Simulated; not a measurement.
# ThS2 (CdCl2 type): a single-point run

Wanted: a converged single-point run for ThS2 (CdCl2 type), and a check of what comes out. The structure is shown as the input types it.

Method: DFT PBEsol, scalar-relativistic, plane waves, PAW, computed with an electronic-structure code.

5 further runs of the same task are left out: 1 that didn't finish, 4 set aside as unsound or not needed.

## 1. Input and run

The input, input.yaml:

```yaml
crystal:
  lattice:
    - [2.098600190789, 1.21162738504, 7.548094629605]
    - [-2.098600190789, 1.21162738504, 7.548094629605]
    - [0.0, -2.42325477018, 7.548094629589]
  atoms:
    - { symbol: THx, position: [0.0, 0.0, 0.0] }
    - { symbol: S, position: [0.2741995503, 0.2741995503, 0.2741995503] }
    - { symbol: S, position: [0.7258004497, 0.7258004497, 0.7258004497] }
basis:
  ecutwfc: 420
  ecutrho_ratio: 4
kpoints:
  mp_grid: { grid: [6, 6, 6] }
hamiltonian:
  xc: pbesol
scf:
  occupations: { method: gaussian, width: 0.05 }
  max_iter: 60
output:
  forces: true
  stress: true
```

On the command line:

```bash
$ dft run input.yaml --threads 4 --pin off --max-ram 4096MiB --backend cpu --events-out ev --progress --plain --runs-dir out
```

The program printed:

```text
Error: YAML parse error: error: line 7 column 17: `THx` is not an element symbol (H … Og, case-exact)
 --> <input>:7:17
  |
5 |     - [0.0, -2.42325477018, 7.548094629589]
6 |   atoms:
7 |     - { symbol: THx, position: [0.0, 0.0, 0.0] }
  |                 ^ `THx` is not an element symbol (H … Og, case-exact)
8 |     - { symbol: S, position: [0.2741995503, 0.2741995503, 0.2741995503] }
9 |     - { symbol: S, position: [0.7258004497, 0.7258004497, 0.7258004497] }
  |
```

Wall time 0.03 s (4 threads of Arm Neoverse N1, shared host); peak memory 0.02 GiB.

## 2. Diagnosis

Nothing was computed: the input was turned down at the start. It says: «line 7 column 17: `THx` is not an element symbol (H … Og, case-exact)»

The element symbol can't be resolved, so no basis or potential can be found for that atom.

The cure: write the element's symbol correctly.

## 3. Second try

Other changes include scf.max_iter, kpoints.band_path, scf.n_extra_bands, output requests.

The input, input.yaml:

```yaml
crystal:
  lattice:
    - [2.0986001908, 1.211627385, 7.5480946296]
    - [-2.0986001908, 1.211627385, 7.5480946296]
    - [0.0, -2.4232547702, 7.5480946296]
  atoms:
    - { symbol: Th, position: [0.0, 0.0, 0.0] }
    - { symbol: S, position: [0.2741995503, 0.2741995503, 0.2741995503] }
    - { symbol: S, position: [0.7258004497, 0.7258004497, 0.7258004497] }
basis:
  ecutwfc: 420
  ecutrho_ratio: 4
kpoints:
  mp_grid: { grid: [6, 6, 6] }
  band_path:
    path:
      - [[0.0, 0.0, 0.0], [0.5, 0.5, 0.5], [0.81615535, 0.18384465, 0.5]]
      - [[0.5, -0.18384465, 0.18384465], [0.5, 0.0, 0.0], [0.0, 0.0, 0.0], [0.34192233, -0.34192233, 0.0]]
      - [[0.65807767, 0.0, 0.34192233], [0.5, 0.0, 0.5], [0.0, 0.0, 0.0]]
    npoints: 14
hamiltonian:
  xc: pbesol
scf:
  occupations: { method: gaussian, width: 0.05 }
  n_extra_bands: 13
output:
  forces: true
  stress: true
  eigenvalues: true
  populations: true
  hubbard: { sites: [{ species: Th, l: f }] }
  dos: { projected: true, de: 0.02, nscf_kmesh: { grid: [9, 9, 9] } }
  bader: false
  write_density: true
  write_potential: true
  elf: true
  volumetric_format: npy
```

On the command line:

```bash
$ dft run input.yaml --threads 4 --pin off --max-ram 4096MiB --backend cpu --events-out ev --progress --plain --runs-dir out
```

From the output:

```text
[...]
Basis set: ecut = 420 eV, 2215 PW (Γ), FFT grids on a1−a2, a2, −a2+a3, exchange–correlation on 60×108×60 points (8 copies of the dense FFT grid, shifted against one another)
[...]
k-points: 32 of 216
[...]
SCF iter   1: F=—  HF=-14831.456715 eV  |F-HF|=—  |Δ(HF+E_count)|=         —  Δρ=4.44e-3  dr2=4.55e-2  ethr=1.77e-3  ⟨swp⟩=6.1  Hψ=3966  notcnv=0  defer=21
preconditioner: auto → Resta (q_TF=auto, 2.101 Å⁻¹)  ε∞=2.8  [insulator: Δε(μ)=2.960 eV  Ē_g=11.942 eV  σ=0.050 eV  W_gap=1.00  n_scr=22 (ndim 8)  ℏωp=16.2 eV  f_vac=0.259  D(μ)=0.00/eV (n_scr^D=0)  ε∞_Penn≈2.8]
SCF iter   2: F=—  HF=-14831.447311 eV  |F-HF|=—  |Δ(HF+E_count)|=   9.40e-3  Δρ=1.53e-3  dr2=2.40e-3  ethr=1.89e-4  ⟨swp⟩=2.8  Hψ=1546  notcnv=0  defer=172
[...]
SCF iter   5: F=—  HF=-14831.447576 eV  |F-HF|=—  |Δ(HF+E_count)|=   9.45e-6  Δρ=4.47e-5  dr2=3.38e-6  ethr=2.75e-7  ⟨swp⟩=2.5  Hψ=905  notcnv=0  defer=172
SCF iter   6: F=-14831.447579 eV  HF=-14831.447579 eV  |F-HF|=2.11e-7  |Δ(HF+E_count)|=   2.49e-6  Δρ=7.20e-6  dr2=9.84e-8  ethr=4.17e-10  ⟨swp⟩=14.8  Hψ=6257  notcnv=0
[...]
SCF converged after 6 iterations
Free energy (F): -14831.447579 eV
[...]
E sigma→0 (E₀):  -14831.447579 eV
Fermi energy:    4.386303 eV
[...]
  P = ⅓ Tr σ = -0.0034 GPa (-0.034 kbar)
[...]
```

It took 9.4 s on 4 threads of Arm Neoverse N1, shared host; peak memory 0.47 GiB.

## 4. Outcome

| quantity | value |
| --- | --- |
| first try | refused |
| cause | no such element symbol |
| second try | converged, 6 SCF cycles |
| energy (zero set by the potentials) | -14831.4476 eV |
| pressure | 0.00 GPa |
| gap on the mesh | 3.04 eV |
| largest force | 0.004 eV/Å |

**Reading.** The mended input goes through in 6 SCF cycles. The largest force in the second run is 0.004 eV/Å, so the atoms are close to their relaxed places. The gap of the reference lacks spin-orbit coupling, though the cell holds Th.
